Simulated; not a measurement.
**C5H4O3 (SMILES O=C(O)c1ccco1) at PBE/6-31G(d) (spherical functions)**

What is the electronic atomisation energy of C5H4O3 at PBE/6-31G* (spherical functions)? 

The results are computed with an electronic-structure code.

25 further runs of the same task are left out: 25 set aside as unsound or not needed. Runs told in other sessions of the task aren't counted.

### 1 Starting point

C5H4O3 has 12 atoms, charge 0, and is taken as a singlet. SMILES: `O=C(O)c1ccco1`. The shape is that of a PBE0-D4/def2-TZVP optimisation. This is one conformer, not always the lowest.

Bond lengths: O1–C2 1.205 Å, C2–O3 1.341 Å, C2–C4 1.456 Å, C4–C5 1.361 Å, C5–C6 1.416 Å, C6–C7 1.359 Å, C4–O8 1.355 Å, C7–O8 1.341 Å, O3–H9 0.967 Å, C5–H10 1.078 Å, C6–H11 1.078 Å, C7–H12 1.078 Å. Some angles: O1–C2–O3 123.5°, O1–C2–C4 123.4°, O3–C2–C4 113.1°, C2–C4–C5 129.7°, C2–C4–O8 120.0°, C5–C4–O8 110.2°, C4–C5–C6 106.1°, C5–C6–C7 105.8°, C6–C7–O8 111.0°, C4–O8–C7 106.8°.

### 2 The energy at PBE/6-31G(d) (spherical functions)

Contents of molecule.yaml:

```yaml
basis:
  gaussian: {orbitals: 6-31G_st_-spherical.json}
crystal:
  periodic: [false, false, false]
  atoms:
    - {symbol: O, position_ang: [2.388710, -0.383730, 1.040620]}
    - {symbol: C, position_ang: [1.202260, -0.316420, 1.237990]}
    - {symbol: O, position_ang: [0.642570, -0.477190, 2.446120]}
    - {symbol: C, position_ang: [0.228270, -0.051910, 0.187900]}
    - {symbol: C, position_ang: [0.419480, 0.161520, -1.142830]}
    - {symbol: C, position_ang: [-0.867580, 0.367140, -1.697230]}
    - {symbol: C, position_ang: [-1.738800, 0.262320, -0.659280]}
    - {symbol: O, position_ang: [-1.092070, 0.009070, 0.487720]}
    - {symbol: H, position_ang: [1.372380, -0.645200, 3.058000]}
    - {symbol: H, position_ang: [1.374260, 0.166320, -1.642840]}
    - {symbol: H, position_ang: [-1.118000, 0.566230, -2.726560]}
    - {symbol: H, position_ang: [-2.811480, 0.341870, -0.589600]}
output: {orbitals: {seedname: orbitals}}
hamiltonian: {xc: pbe}
accuracy: high
```

The basis set 6-31G* is read from a file made from the Basis Set Exchange's data (not shown).

Launch:

```sh
$ dft run molecule.yaml --threads 1 --pin off --max-ram 3480MiB --events-out events.jsonl --progress --plain --runs-dir runs
```

Standard output:

```text
Warning: RAYON_NUM_THREADS=1 ignored (pool sized by the plan → 1); use --threads N
Functional definition: PBE
  name "PBE"
  parameter kappa = 0.804
  parameter beta = 0.06672455060314922
  exchange = pbe_x(kappa = kappa, mu = beta*pi^2/3)
  correlation = pbe_c(beta = beta)
2893 factors; integrals over basis functions are off by at most 1.6e-8 eV
mean field evaluation 1: about -11367.7325 eV, gradient 7.0e1 eV
mean field evaluation 2: about -11348.6752 eV, gradient 1.2e2 eV
mean field evaluation 4: about -11377.5254 eV, gradient 1.0e1 eV
mean field evaluation 8: about -11377.6890 eV, gradient 5.6e-1 eV
mean field evaluation 16: about -11377.6897 eV, gradient 8.6e-5 eV
mean field -11377.68969490 eV, -418.1223842124 hartree, gradient 5.9e-8 eV, S^2 0.000000; 0 other end points of the search recorded, 0 dependent functions left out
reference -11377.68969735 eV, -418.1223843027 hartree; 29, 29 occupied and 91, 91 virtual orbitals, 2893 factors
Total energy: -11377.68969735 eV, -418.1223843027 hartree
```

Wall time 14 s (1 thread of Arm Neoverse V2, shared host); peak memory 0.4 GiB.

### 3 The C atom, same level

Contents of in.yaml:

```yaml
crystal:
  periodic: [false, false, false]
  atoms:
    - {symbol: C, position_ang: [0.000000, 0.000000, 0.000000]}
basis:
  gaussian: {orbitals: 6-31G_st_-spherical.json}
magnetization: {spin_polarized: true, initial_magnetization: 2}
hamiltonian: {xc: {name: PBE}}
accuracy: high
```

The basis set 6-31G* is read from a file made from the Basis Set Exchange's data (not shown).

Launch:

```sh
$ dft run in.yaml --threads 1 --pin off --max-ram 3480MiB --events-out events.jsonl --progress --plain --runs-dir runs
```

Standard output, cut to the lines that bear on the results:

```text
Warning: RAYON_NUM_THREADS=1 ignored (pool sized by the plan → 1); use --threads N
[... 6 set-up lines as earlier in the session ...]
96 factors; integrals over basis functions are off by at most 1.1e-9 eV
mean field evaluation 1: about -1027.9528 eV, gradient 4.6e0 eV
mean field evaluation 2: about -1028.0508 eV, gradient 2.1e0 eV
mean field evaluation 4: about -1028.0821 eV, gradient 2.5e-1 eV
mean field evaluation 8: about -1028.0821 eV, gradient 3.3e-5 eV
mean field evaluation 16: about -1028.0821 eV, gradient 5.4e-2 eV
mean field evaluation 32: about -1028.0821 eV, gradient 1.4e-8 eV
mean field -1028.08208419 eV, -37.7813197351 hartree, gradient 1.4e-8 eV, S^2 2.001489; 2 other end points of the search recorded, 0 dependent functions left out
reference -1028.08208551 eV, -37.7813197834 hartree; 4, 2 occupied and 10, 12 virtual orbitals, 96 factors
Total energy: -1028.08208551 eV, -37.7813197834 hartree
```

Run time: 0.42 s. Hardware: 1 thread of Arm Neoverse V2, shared host.

### 4 The H atom at the same level

Contents of job.yaml:

```yaml
crystal:
  periodic: [false, false, false]
  atoms:
    - {symbol: H, position_ang: [0.000000, 0.000000, 0.000000]}
basis:
  gaussian:
    orbitals: "6-31G*"
magnetization:
  spin_polarized: true
  initial_magnetization: 1
hamiltonian:
  xc: pbe
accuracy: high
```

Run the same way, it converges to -0.49743 Eh (log not shown).

### 5 The O atom, same level

Contents of input.yaml:

```yaml
crystal:
  periodic: [false, false, false]
  atoms:
    - {symbol: O, position_ang: [0.000000, 0.000000, 0.000000]}
basis:
  gaussian: {orbitals: 6-31G_st_-spherical.json}
magnetization: {spin_polarized: true, initial_magnetization: 2}
hamiltonian: {xc: {name: PBE}}
accuracy: high
```

The basis set 6-31G* is read from a file made from the Basis Set Exchange's data (not shown).

Run the same way, it converges to -74.97241 Eh (log not shown).

### 6 What came out

Level: PBE/6-31G* (spherical functions).

| quantity | value |
| --- | --- |
| molecule: total energy | -418.12238 Eh |
| molecule: HOMO energy | -5.81 eV |
| molecule: LUMO energy | -1.75 eV |
| molecule: HOMO–LUMO gap | 4.06 eV |
| C atom: total energy | -37.78132 Eh |
| C atom: ⟨S²⟩ | 2.001 |
| H atom: total energy | -0.49743 Eh |
| H atom: ⟨S²⟩ | 0.750 |
| O atom: total energy | -74.97241 Eh |
| O atom: ⟨S²⟩ | 2.002 |
| electronic atomisation energy | 62.826 eV |

**Reading.** Taking the molecule apart into free atoms costs 62.83 eV (6062 kJ/mol), before zero-point energy and without spin-orbit coupling.
